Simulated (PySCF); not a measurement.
# EuH14O7 (+3): ligand-field states

Aim: compute the ligand-field states of EuH14O7 (+3).

Programs: PySCF 2.14.0, with routines of our own; each step states its level. All values are computed. Atoms count from 0.

## 1. The starting structure

22 atoms, charge 3, states of the metal's open shell are computed; geometry from: model geometry, bond lengths from ionic radii.

## 2. Ligand-field states: state-averaged CASSCF

The job: settings as JSON, then the geometry in Å.

```
{"job": {"kind": "lf", "basis": {"metal": "x2c-TZVPall", "ligand": "x2c-SVPall"}, "nevpt": false, "roots": {"7": 7, "5": 140, "3": 113, "1": 123}}, "charge": 3, "metal": "Eu", "open_shell": "f6"}
Eu     0.000000     0.000000     0.000000
O      0.000000     0.000000     2.407000
H      0.775000     0.000000     2.982000
H     -0.775000     0.000000     2.982000
O      0.000000     0.000000    -2.407000
H      0.775000     0.000000    -2.982000
H     -0.775000     0.000000    -2.982000
O      2.407000     0.000000     0.000000
H      2.982000     0.775000     0.000000
H      2.982000    -0.775000     0.000000
O      0.743804     2.289193     0.000000
H      0.184420     3.075539     0.000000
H      1.658557     2.596562     0.000000
O     -1.947304     1.414799     0.000000
H     -2.868022     1.125787     0.000000
H     -1.956955     2.379764     0.000000
O     -1.947304    -1.414799     0.000000
H     -1.956955    -2.379764     0.000000
H     -2.868022    -1.125787     0.000000
O      0.743804    -2.289193     0.000000
H      1.658557    -2.596562     0.000000
H      0.184420    -3.075539     0.000000
```

With the program's defaults for keys left out, this is: state-averaged CASSCF of the metal f shell, state-interaction spin-orbit coupling.

Command:

```console
$ OMP_NUM_THREADS=1 python lf_run.py task.json out
```

This one command runs all jobs of the session in turn.

Log:

```text
basis functions 272, electrons 130, active (6e, 7o)
stage 1: DIIS on the effective Fock matrix, level shift 0.30
cycle   1  E = -11369.6376372688  dE = -1.137e+04  max|g| = 2.416e+00
cycle   2  E = -11370.9278688499  dE = -1.290e+00  max|g| = 1.272e+00
cycle   3  E = -11370.8708935035  dE =  5.698e-02  max|g| = 8.992e-01
cycle   4  E = -11371.3435913684  dE = -4.727e-01  max|g| = 3.170e-02
cycle   5  E = -11371.3390968172  dE =  4.495e-03  max|g| = 6.927e-02
cycle   6  E = -11371.3479700080  dE = -8.873e-03  max|g| = 2.094e-02
cycle   7  E = -11371.3450612515  dE =  2.909e-03  max|g| = 5.034e-02
cycle   8  E = -11371.3418477891  dE =  3.213e-03  max|g| = 8.364e-02
cycle   9  E = -11371.3330710349  dE =  8.777e-03  max|g| = 1.376e-01
cycle  10  E = -11371.2961229138  dE =  3.695e-02  max|g| = 3.120e-01
cycle  11  E = -11371.1322126964  dE =  1.639e-01  max|g| = 6.865e-01
cycle  12  E = -11370.5415407682  dE =  5.907e-01  max|g| = 1.371e+00
cycle  13  E = -11369.0855043509  dE =  1.456e+00  max|g| = 2.157e+00
cycle  14  E = -11367.0551940531  dE =  2.030e+00  max|g| = 2.750e+00
cycle  15  E = -11365.0151061831  dE =  2.040e+00  max|g| = 3.504e+00
stage 2: quasi-Newton rotations from the point of smallest gradient
cycle  17  E = -11371.3487899342  dE = -8.199e-04  max|g| = 2.963e-03
cycle  18  E = -11371.3488267777  dE = -3.684e-05  max|g| = 9.175e-04
cycle  19  E = -11371.3488281862  dE = -1.409e-06  max|g| = 4.226e-04
cycle  20  E = -11371.3488284528  dE = -2.666e-07  max|g| = 7.058e-05
cycle  21  E = -11371.3488284605  dE = -7.743e-09  max|g| = 4.375e-05
cycle  22  E = -11371.3488284614  dE = -8.404e-10  max|g| = 2.029e-05
cycle  23  E = -11371.3488284615  dE = -1.692e-10  max|g| = 1.355e-06
converged average energy = -11371.3488284615

 mult deg   label        CASSCF/cm-1   NEVPT2/cm-1
   7   1   7B2                 0.0
   7   1   7B1               180.6
   7   1   7A2               234.1
   7   1   7B1               244.9
   7   1   7A2               395.5
   7   1   7A1               491.8
   7   1   7B2               499.5
   5   1   5A2             23933.7
   5   1   5B1             23954.9
   5   1   5A1             24013.6
   5   1   5B2             24025.1
   5   1   5A1             24067.3
   5   1   5A2             27208.6
   5   1   5B1             27212.7
   5   1   5A1             27234.7
   5   1   5B2             27238.1
   5   1   5B2             27277.2
   5   1   5A1             27280.5
   5   1   5B1             27380.4
   5   1   5A2             27381.0
   5   2   5L              27404.9
   5   1   5A1             27493.8
   5   1   5B2             27504.9
   5   1   5B1             27566.9
   5   1   5A2             27631.5
   5   1   5A1             27643.6
   5   1   5B2             27682.3
   5   1   5A1             27682.3
   5   1   5A1             28575.5
   5   1   5A2             28582.5
   5   2   5G              28614.4
   5   1   5B1             28637.4
   5   1   5B2             28703.8
   5   1   5A1             28718.9
   5   2   5G              28805.7
   5   1   5B2             32911.4
   5   1   5A2             32948.5
   5   1   5B1             32951.5
   5   1   5B1             32952.5
   5   1   5A2             33012.8
   5   1   5A1             33136.6
   5   1   5B2             33140.0
   5   2   5H              33224.7
   5   1   5B1             33267.2
   5   1   5A2             33267.2
   5   1   5B2             37676.0
   5   1   5A1             37677.1
   5   2   5I              37729.7
   5   1   5A2             37746.2
   5   1   5B2             37751.6
   5   1   5B1             37759.9
   5   1   5A2             37808.2
   5   1   5A1             37809.4
   5   2   5I              37822.6
   5   1   5A2             37859.3
   5   1   5B1             37862.3
   5   1   5B2             37872.9
   5   1   5B1             37892.0
   5   1   5A1             37895.3
   5   1   5A2             37948.2

spin-orbit levels / cm-1
      0.00  x1  7B2 0.17 7B1 0.16 7A2 0.13
    309.69  x1  7B1 0.33 7B2 0.29 7A1 0.11
    392.84  x1  7A2 0.33 7B1 0.29 7A1 0.12
    399.22  x1  7A2 0.29 7B2 0.23 7B2 0.14
    936.06  x1  7B1 0.26 7A2 0.25 7B2 0.21
    997.05  x1  7B2 0.30 7A1 0.17 7A2 0.17
   1015.33  x1  7A2 0.29 7B2 0.27 7B2 0.16
   1081.02  x1  7A2 0.22 7B1 0.20 7A1 0.17
   1112.42  x1  7B1 0.26 7A1 0.20 7B2 0.19
   1879.50  x1  7B1 0.21 7A2 0.20 7A1 0.18
   1880.71  x1  7A2 0.20 7B1 0.19 7B2 0.18
   1893.40  x1  7B1 0.22 7B2 0.21 7A1 0.15
   1902.72  x1  7B2 0.26 7A2 0.17 7A2 0.14
   1912.07  x1  7B2 0.18 7B2 0.17 7A1 0.16
   1943.49  x1  7A1 0.21 7B2 0.20 7A2 0.17
   1960.21  x1  7B1 0.20 7A2 0.17 7A1 0.17
   2806.83  x1  7B1 0.40 7B2 0.38 7A1 0.07
   2806.96  x1  7A2 0.43 7B2 0.38 7B2 0.07
   2894.45  x1  7B1 0.33 7B1 0.28 7A2 0.19
   2895.39  x1  7B1 0.43 7A2 0.26 7A2 0.16
   2960.04  x1  7B1 0.26 7B2 0.24 7A1 0.21
   2971.91  x1  7A1 0.22 7A2 0.20 7B2 0.18
   2977.20  x1  7A1 0.32 7B2 0.31 7B2 0.24
   3000.87  x2  7A2 0.22 7A1 0.19 7B2 0.19
   3945.21  x1  7A2 0.28 7B2 0.28 7B1 0.20
   3948.86  x1  7B1 0.28 7B2 0.28 7B1 0.20
   3960.27  x1  7B2 0.26 7B1 0.26 7A2 0.23
   3966.78  x1  7B1 0.28 7B1 0.25 7B2 0.23
   4023.02  x1  7A2 0.36 7B1 0.23 7B1 0.14
   4026.48  x1  7A2 0.35 7A2 0.31 7B2 0.12
```

Run time: 74 s. Hardware: 1 thread of Arm Neoverse V2, shared host; peak memory 1.1 GiB.

Warnings kept with the result: spin Hamiltonian not valid, low-lying orbital states.

Key values:

| quantity | value |
| --- | --- |
| spin-orbit constant ζ | 1372 cm⁻¹ |

Powder susceptibility:

```
T (K)  χT (cm³ K/mol)  μ(eff)
    2           0.012    0.30
    5           0.029    0.48
   10           0.058    0.68
   20           0.116    0.96
   30           0.173    1.18
   50           0.289    1.52
   75           0.433    1.86
  100           0.576    2.15
  150           0.836    2.59
  200           1.043    2.89
  250           1.203    3.10
  300           1.333    3.27
```

Orbitals, density, ELF and potential are computed afterwards from the orbital file.

The spin density lies nearest to Eu0 99 %.

## 3. Ligand-field states: state-averaged CASSCF (shift 1.0)

Settings changed since step 2:

```diff
@@ -1,2 +1,2 @@
-{"job": {"kind": "lf", "basis": {"metal": "x2c-TZVPall", "ligand": "x2c-SVPall"}, "nevpt": false, "roots": {"7": 7, "5": 140, "3": 113, "1": 123}}, "charge": 3, "metal": "Eu", "open_shell": "f6"}
+{"job": {"kind": "lf", "basis": {"metal": "x2c-TZVPall", "ligand": "x2c-SVPall"}, "nevpt": false, "roots": {"7": 7, "5": 140, "3": 113, "1": 123}, "shift": 1.0}, "charge": 3, "metal": "Eu", "open_shell": "f6"}
 Eu     0.000000     0.000000     0.000000
```

Method: state-averaged CASSCF of the metal f shell, state-interaction spin-orbit coupling.

Log:

```text
basis functions 272, electrons 130, active (6e, 7o)
stage 1: DIIS on the effective Fock matrix, level shift 1.00
cycle   1  E = -11369.6376372688  dE = -1.137e+04  max|g| = 2.416e+00
cycle   2  E = -11371.0981284742  dE = -1.460e+00  max|g| = 9.221e-01
cycle   3  E = -11371.2918037283  dE = -1.937e-01  max|g| = 3.487e-01
cycle   4  E = -11371.3297420543  dE = -3.794e-02  max|g| = 8.029e-02
cycle   5  E = -11371.3403243620  dE = -1.058e-02  max|g| = 5.516e-02
cycle   6  E = -11371.3448756944  dE = -4.551e-03  max|g| = 3.787e-02
cycle   7  E = -11371.3469526080  dE = -2.077e-03  max|g| = 2.829e-02
cycle   8  E = -11371.3479544633  dE = -1.002e-03  max|g| = 2.102e-02
cycle   9  E = -11371.3484064893  dE = -4.520e-04  max|g| = 1.548e-02
cycle  10  E = -11371.3486271330  dE = -2.206e-04  max|g| = 1.141e-02
cycle  11  E = -11371.3487281350  dE = -1.010e-04  max|g| = 8.457e-03
...
cycle  35  E = -11371.3488280488  dE =  5.070e-08  max|g| = 6.418e-04
cycle  36  E = -11371.3488279741  dE =  7.464e-08  max|g| = 7.118e-04
cycle  37  E = -11371.3488278935  dE =  8.065e-08  max|g| = 7.747e-04
cycle  38  E = -11371.3488277684  dE =  1.251e-07  max|g| = 8.616e-04
cycle  39  E = -11371.3488275874  dE =  1.810e-07  max|g| = 9.781e-04
cycle  40  E = -11371.3488273372  dE =  2.502e-07  max|g| = 1.128e-03
stage 2: quasi-Newton rotations from the point of smallest gradient
cycle  42  E = -11371.3488284536  dE = -1.735e-07  max|g| = 8.462e-05
cycle  43  E = -11371.3488284602  dE = -6.554e-09  max|g| = 6.007e-05
cycle  44  E = -11371.3488284615  dE = -1.277e-09  max|g| = 1.510e-05
cycle  45  E = -11371.3488284615  dE = -7.458e-11  max|g| = 9.222e-07
converged average energy = -11371.3488284615

 mult deg   label        CASSCF/cm-1   NEVPT2/cm-1
   7   1   7B2                 0.0
   7   1   7B1               180.6
   7   1   7A2               234.1
   7   1   7B1               244.9
   7   1   7A2               395.5
   7   1   7A1               491.8
   7   1   7B2               499.5
   5   1   5A2             23933.7
   5   1   5B1             23954.9
   5   1   5A1             24013.6
   5   1   5B2             24025.1
   5   1   5A1             24067.3
   5   1   5A2             27208.6
   5   1   5B1             27212.7
   5   1   5A1             27234.7
   5   1   5B2             27238.1
   5   1   5B2             27277.2
   5   1   5A1             27280.5
   5   1   5B1             27380.4
   5   1   5A2             27381.0
   5   2   5L              27404.9
   5   1   5A1             27493.8
   5   1   5B2             27504.9
   5   1   5B1             27566.9
   5   1   5A2             27631.5
   5   1   5A1             27643.6
   5   1   5B2             27682.3
   5   1   5A1             27682.3
   5   1   5A1             28575.5
   5   1   5A2             28582.5
   5   2   5G              28614.4
   5   1   5B1             28637.4
   5   1   5B2             28703.8
   5   1   5A1             28718.9
   5   2   5G              28805.7
   5   1   5B2             32911.4
   5   1   5A2             32948.5
   5   1   5B1             32951.5
   5   1   5B1             32952.5
   5   1   5A2             33012.8
   5   1   5A1             33136.6
   5   1   5B2             33140.0
   5   2   5H              33224.7
   5   1   5B1             33267.2
   5   1   5A2             33267.2
   5   1   5B2             37676.0
   5   1   5A1             37677.1
   5   2   5I              37729.7
   5   1   5A2             37746.2
   5   1   5B2             37751.6
   5   1   5B1             37759.9
   5   1   5A2             37808.2
   5   1   5A1             37809.4
   5   2   5I              37822.6
   5   1   5A2             37859.3
   5   1   5B1             37862.3
   5   1   5B2             37872.9
   5   1   5B1             37892.0
   5   1   5A1             37895.3
   5   1   5A2             37948.2

spin-orbit levels / cm-1
      0.00  x1  7B2 0.17 7B1 0.16 7A2 0.13
    309.69  x1  7B1 0.33 7B2 0.29 7A1 0.11
    392.84  x1  7A2 0.33 7B1 0.29 7A1 0.12
    399.22  x1  7A2 0.29 7B2 0.23 7B2 0.14
    936.06  x1  7B1 0.26 7A2 0.25 7B2 0.21
    997.05  x1  7B2 0.30 7A1 0.17 7A2 0.17
   1015.33  x1  7A2 0.29 7B2 0.27 7B2 0.16
   1081.02  x1  7A2 0.22 7B1 0.20 7A1 0.17
   1112.42  x1  7B1 0.26 7A1 0.20 7B2 0.19
   1879.50  x1  7B1 0.21 7A2 0.20 7A1 0.18
   1880.71  x1  7A2 0.20 7B1 0.19 7B2 0.18
   1893.40  x1  7B1 0.22 7B2 0.21 7A1 0.15
   1902.72  x1  7B2 0.26 7A2 0.17 7A2 0.14
   1912.07  x1  7B2 0.18 7B2 0.17 7A1 0.16
   1943.49  x1  7A1 0.21 7B2 0.20 7A2 0.17
   1960.21  x1  7B1 0.20 7A2 0.17 7A1 0.17
   2806.83  x1  7B1 0.40 7B2 0.38 7A1 0.07
   2806.96  x1  7A2 0.43 7B2 0.38 7B2 0.07
   2894.45  x1  7B1 0.33 7B1 0.28 7A2 0.19
   2895.39  x1  7B1 0.43 7A2 0.26 7A2 0.16
   2960.04  x1  7B1 0.26 7B2 0.24 7A1 0.21
   2971.91  x1  7A1 0.22 7A2 0.20 7B2 0.18
   2977.20  x1  7A1 0.32 7B2 0.31 7B2 0.24
   3000.87  x2  7A2 0.22 7A1 0.19 7B2 0.19
   3945.21  x1  7A2 0.28 7B2 0.28 7B1 0.20
   3948.86  x1  7B1 0.28 7B2 0.28 7B1 0.20
   3960.27  x1  7B2 0.26 7B1 0.26 7A2 0.23
   3966.78  x1  7B1 0.28 7B1 0.25 7B2 0.23
   4023.02  x1  7A2 0.36 7B1 0.23 7B1 0.14
   4026.48  x1  7A2 0.35 7A2 0.31 7B2 0.12
```

It took 94 s on 1 thread of Arm Neoverse V2, shared host; peak memory 1.1 GiB.

Warnings kept with the result: spin Hamiltonian not valid, low-lying orbital states.

From this job:

| quantity | value |
| --- | --- |
| spin-orbit constant ζ | 1372 cm⁻¹ |

Powder susceptibility:

| T (K) | χT (cm³ K/mol) | μ(eff) |
| --- | --- | --- |
| 2 | 0.012 | 0.30 |
| 20 | 0.116 | 0.96 |
| 100 | 0.576 | 2.15 |
| 300 | 1.333 | 3.27 |

## 4. Ligand-field states: state-averaged CASSCF (pick energy order)

Settings changed since step 3:

```diff
@@ -1,2 +1,2 @@
-{"job": {"kind": "lf", "basis": {"metal": "x2c-TZVPall", "ligand": "x2c-SVPall"}, "nevpt": false, "roots": {"7": 7, "5": 140, "3": 113, "1": 123}, "shift": 1.0}, "charge": 3, "metal": "Eu", "open_shell": "f6"}
+{"job": {"kind": "lf", "basis": {"metal": "x2c-TZVPall", "ligand": "x2c-SVPall"}, "nevpt": false, "roots": {"7": 7, "5": 140, "3": 113, "1": 123}, "max_cycle": 62, "pick": "energy order"}, "charge": 3, "metal": "Eu", "open_shell": "f6"}
 Eu     0.000000     0.000000     0.000000
```

Method: state-averaged CASSCF of the metal f shell, state-interaction spin-orbit coupling.

Log:

```text
basis functions 272, electrons 130, active (6e, 7o)
stage 1: DIIS on the effective Fock matrix, level shift 0.30
cycle   1  E = -11331.4775873679  dE = -1.133e+04  max|g| = 7.029e+00
cycle   2  E = -11066.8255990289  dE =  2.647e+02  max|g| = 1.837e+01
cycle   3  E = -10236.8520921883  dE =  8.300e+02  max|g| = 5.691e+01
cycle   4  E = -11279.8924450196  dE = -1.043e+03  max|g| = 7.291e+00
cycle   5  E = -11295.9842653935  dE = -1.609e+01  max|g| = 6.830e+00
cycle   6  E = -11305.9704346772  dE = -9.986e+00  max|g| = 7.492e+00
cycle   7  E = -11324.5877627240  dE = -1.862e+01  max|g| = 6.166e+00
cycle   8  E = -11353.1026849381  dE = -2.851e+01  max|g| = 4.180e+00
cycle   9  E = -11369.6972955583  dE = -1.659e+01  max|g| = 8.250e-01
cycle  10  E = -11351.9983139048  dE =  1.770e+01  max|g| = 4.379e+00
cycle  11  E = -11350.8115375405  dE =  1.187e+00  max|g| = 4.551e+00
cycle  12  E = -11347.9198825081  dE =  2.892e+00  max|g| = 5.171e+00
cycle  13  E = -11349.0190507576  dE = -1.099e+00  max|g| = 4.989e+00
cycle  14  E = -11349.8366538354  dE = -8.176e-01  max|g| = 4.832e+00
cycle  15  E = -11350.2007651434  dE = -3.641e-01  max|g| = 4.756e+00
stage 2: quasi-Newton rotations from the point of smallest gradient
cycle  17  E = -11370.0958892929  dE = -3.986e-01  max|g| = 6.237e-01
cycle  18  E = -11370.3582367998  dE = -2.623e-01  max|g| = 2.933e-01
cycle  19  E = -11370.4297840642  dE = -7.155e-02  max|g| = 2.122e-01
cycle  20  E = -11370.4827278398  dE = -5.294e-02  max|g| = 1.569e-01
cycle  21  E = -11370.5469601369  dE = -6.423e-02  max|g| = 1.280e-01
cycle  23  E = -11370.5614075910  dE = -1.445e-02  max|g| = 1.548e-01
cycle  24  E = -11370.5768134243  dE = -1.541e-02  max|g| = 4.526e-02
cycle  25  E = -11370.5812160965  dE = -4.403e-03  max|g| = 4.519e-02
cycle  26  E = -11370.5848244417  dE = -3.608e-03  max|g| = 3.117e-02
cycle  27  E = -11370.6031360466  dE = -1.831e-02  max|g| = 2.225e-01
cycle  28  E = -11370.6866661234  dE = -8.353e-02  max|g| = 4.250e-01
cycle  29  E = -11370.8135803475  dE = -1.269e-01  max|g| = 4.187e-01
cycle  31  E = -11371.0008498437  dE = -1.873e-01  max|g| = 3.518e-01
cycle  32  E = -11371.2083924758  dE = -2.075e-01  max|g| = 2.734e-01
cycle  34  E = -11371.3216366915  dE = -1.132e-01  max|g| = 2.497e-01
cycle  35  E = -11371.3462930012  dE = -2.466e-02  max|g| = 8.056e-02
cycle  36  E = -11371.3484922638  dE = -2.199e-03  max|g| = 1.142e-02
cycle  37  E = -11371.3487945221  dE = -3.023e-04  max|g| = 6.962e-03
cycle  38  E = -11371.3488252821  dE = -3.076e-05  max|g| = 1.096e-03
cycle  39  E = -11371.3488282720  dE = -2.990e-06  max|g| = 3.197e-04
cycle  40  E = -11371.3488284353  dE = -1.633e-07  max|g| = 1.067e-04
cycle  41  E = -11371.3488284597  dE = -2.438e-08  max|g| = 3.734e-05
cycle  42  E = -11371.3488284614  dE = -1.721e-09  max|g| = 7.227e-06
converged average energy = -11371.3488284614

 mult deg   label        CASSCF/cm-1   NEVPT2/cm-1
   7   1   7B2                 0.0
   7   1   7B1               180.5
   7   1   7A2               234.1
   7   1   7B1               244.9
   7   1   7A2               395.5
   7   1   7A1               491.8
   7   1   7B2               499.5
   5   1   5A2             23933.7
   5   1   5B1             23954.9
   5   1   5A1             24013.6
   5   1   5B2             24025.1
   5   1   5A1             24067.4
   5   1   5A2             27208.7
   5   1   5B1             27212.7
   5   1   5A1             27234.7
   5   1   5B2             27238.1
   5   1   5B2             27277.2
   5   1   5A1             27280.5
   5   1   5B1             27380.5
   5   1   5A2             27381.1
   5   2   5L              27404.9
   5   1   5A1             27493.8
   5   1   5B2             27504.9
   5   1   5B1             27566.9
   5   1   5A2             27631.5
   5   1   5A1             27643.6
   5   1   5B2             27682.3
   5   1   5A1             27682.3
   5   1   5A1             28575.5
   5   1   5A2             28582.6
   5   2   5G              28614.4
   5   1   5B1             28637.4
   5   1   5B2             28703.8
   5   1   5A1             28718.9
   5   2   5G              28805.8
   5   1   5B2             32911.4
   5   1   5A2             32948.5
   5   1   5B1             32951.5
   5   1   5B1             32952.6
   5   1   5A2             33012.8
   5   1   5A1             33136.6
   5   1   5B2             33140.0
   5   2   5H              33224.7
   5   1   5B1             33267.2
   5   1   5A2             33267.2
   5   1   5B2             37676.0
   5   1   5A1             37677.1
   5   2   5I              37729.7
   5   1   5A2             37746.2
   5   1   5B2             37751.7
   5   1   5B1             37759.9
   5   1   5A2             37808.2
   5   1   5A1             37809.4
   5   2   5I              37822.6
   5   1   5A2             37859.3
   5   1   5B1             37862.3
   5   1   5B2             37873.0
   5   1   5B1             37892.0
   5   1   5A1             37895.3
   5   1   5A2             37948.2

spin-orbit levels / cm-1
      0.00  x1  7B2 0.17 7B1 0.16 7A2 0.13
    309.69  x1  7B1 0.33 7B2 0.29 7A1 0.11
    392.85  x1  7A2 0.33 7B1 0.29 7A1 0.12
    399.22  x1  7A2 0.29 7B2 0.23 7B2 0.14
    936.07  x1  7B1 0.26 7A2 0.25 7B2 0.21
    997.04  x1  7B2 0.30 7A1 0.17 7A2 0.17
   1015.33  x1  7A2 0.29 7B2 0.27 7B2 0.16
   1081.02  x1  7A2 0.22 7B1 0.20 7A1 0.17
   1112.42  x1  7B1 0.26 7A1 0.20 7B2 0.19
   1879.50  x1  7B1 0.21 7A2 0.20 7A1 0.18
   1880.71  x1  7A2 0.20 7B1 0.19 7B2 0.18
   1893.40  x1  7B1 0.22 7B2 0.21 7A1 0.15
   1902.72  x1  7B2 0.26 7A2 0.17 7A2 0.14
   1912.06  x1  7B2 0.18 7B2 0.17 7A1 0.16
   1943.49  x1  7A1 0.21 7B2 0.20 7A2 0.17
   1960.21  x1  7B1 0.20 7A2 0.17 7A1 0.17
   2806.81  x1  7B1 0.40 7B2 0.38 7A1 0.07
   2806.99  x1  7A2 0.43 7B2 0.38 7B2 0.07
   2894.44  x1  7B1 0.33 7B1 0.28 7A2 0.19
   2895.39  x1  7B1 0.43 7A2 0.26 7A2 0.16
   2960.04  x1  7B1 0.27 7B2 0.24 7A1 0.21
   2971.91  x1  7A1 0.22 7A2 0.20 7B2 0.18
   2977.20  x1  7A1 0.32 7B2 0.31 7B2 0.24
   3000.86  x1  7A2 0.22 7A1 0.20 7B2 0.18
   3000.89  x1  7A2 0.23 7A2 0.22 7B2 0.19
   3945.23  x1  7A2 0.28 7B2 0.28 7B1 0.20
   3948.84  x1  7B1 0.28 7B2 0.28 7B1 0.20
   3960.28  x1  7B2 0.26 7B1 0.26 7A2 0.23
   3966.76  x1  7B1 0.28 7B1 0.25 7B2 0.23
   4023.01  x1  7A2 0.36 7B1 0.23 7B1 0.14
```

It took 91 s on 1 thread of Arm Neoverse V2, shared host; peak memory 1.1 GiB.

These settings were drawn to be risky; the run ended normally, but its values are left out of the summary.

## 5. Ligand field across the series

From the CASSCF states (cm⁻¹; the spread is that of the fitted one-electron ligand-field levels):

```
step    setting  ground state  next state  orbital spread     ζ  μ(eff), 300 K
   2   as given           7B2  7B1 at 181             623  1372           3.27
   3  shift 1.0           7B2  7B1 at 181             623  1372           3.27
```

## 6. Outcome

```
                                                         quantity       value
            spin-orbit constant ζ (step 2, state-averaged CASSCF)   1372 cm⁻¹
ground multiplicity, μ(eff) at 300 K (step 2, 7 donors at 2.41 Å)  7, 3.27 μB
ground multiplicity, μ(eff) at 300 K (step 3, 7 donors at 2.41 Å)  7, 3.27 μB
```

In words: In step 2, χT goes from 0.01 at 2 K to 1.33 cm³ K/mol at 300 K, as higher levels fill or mix in.
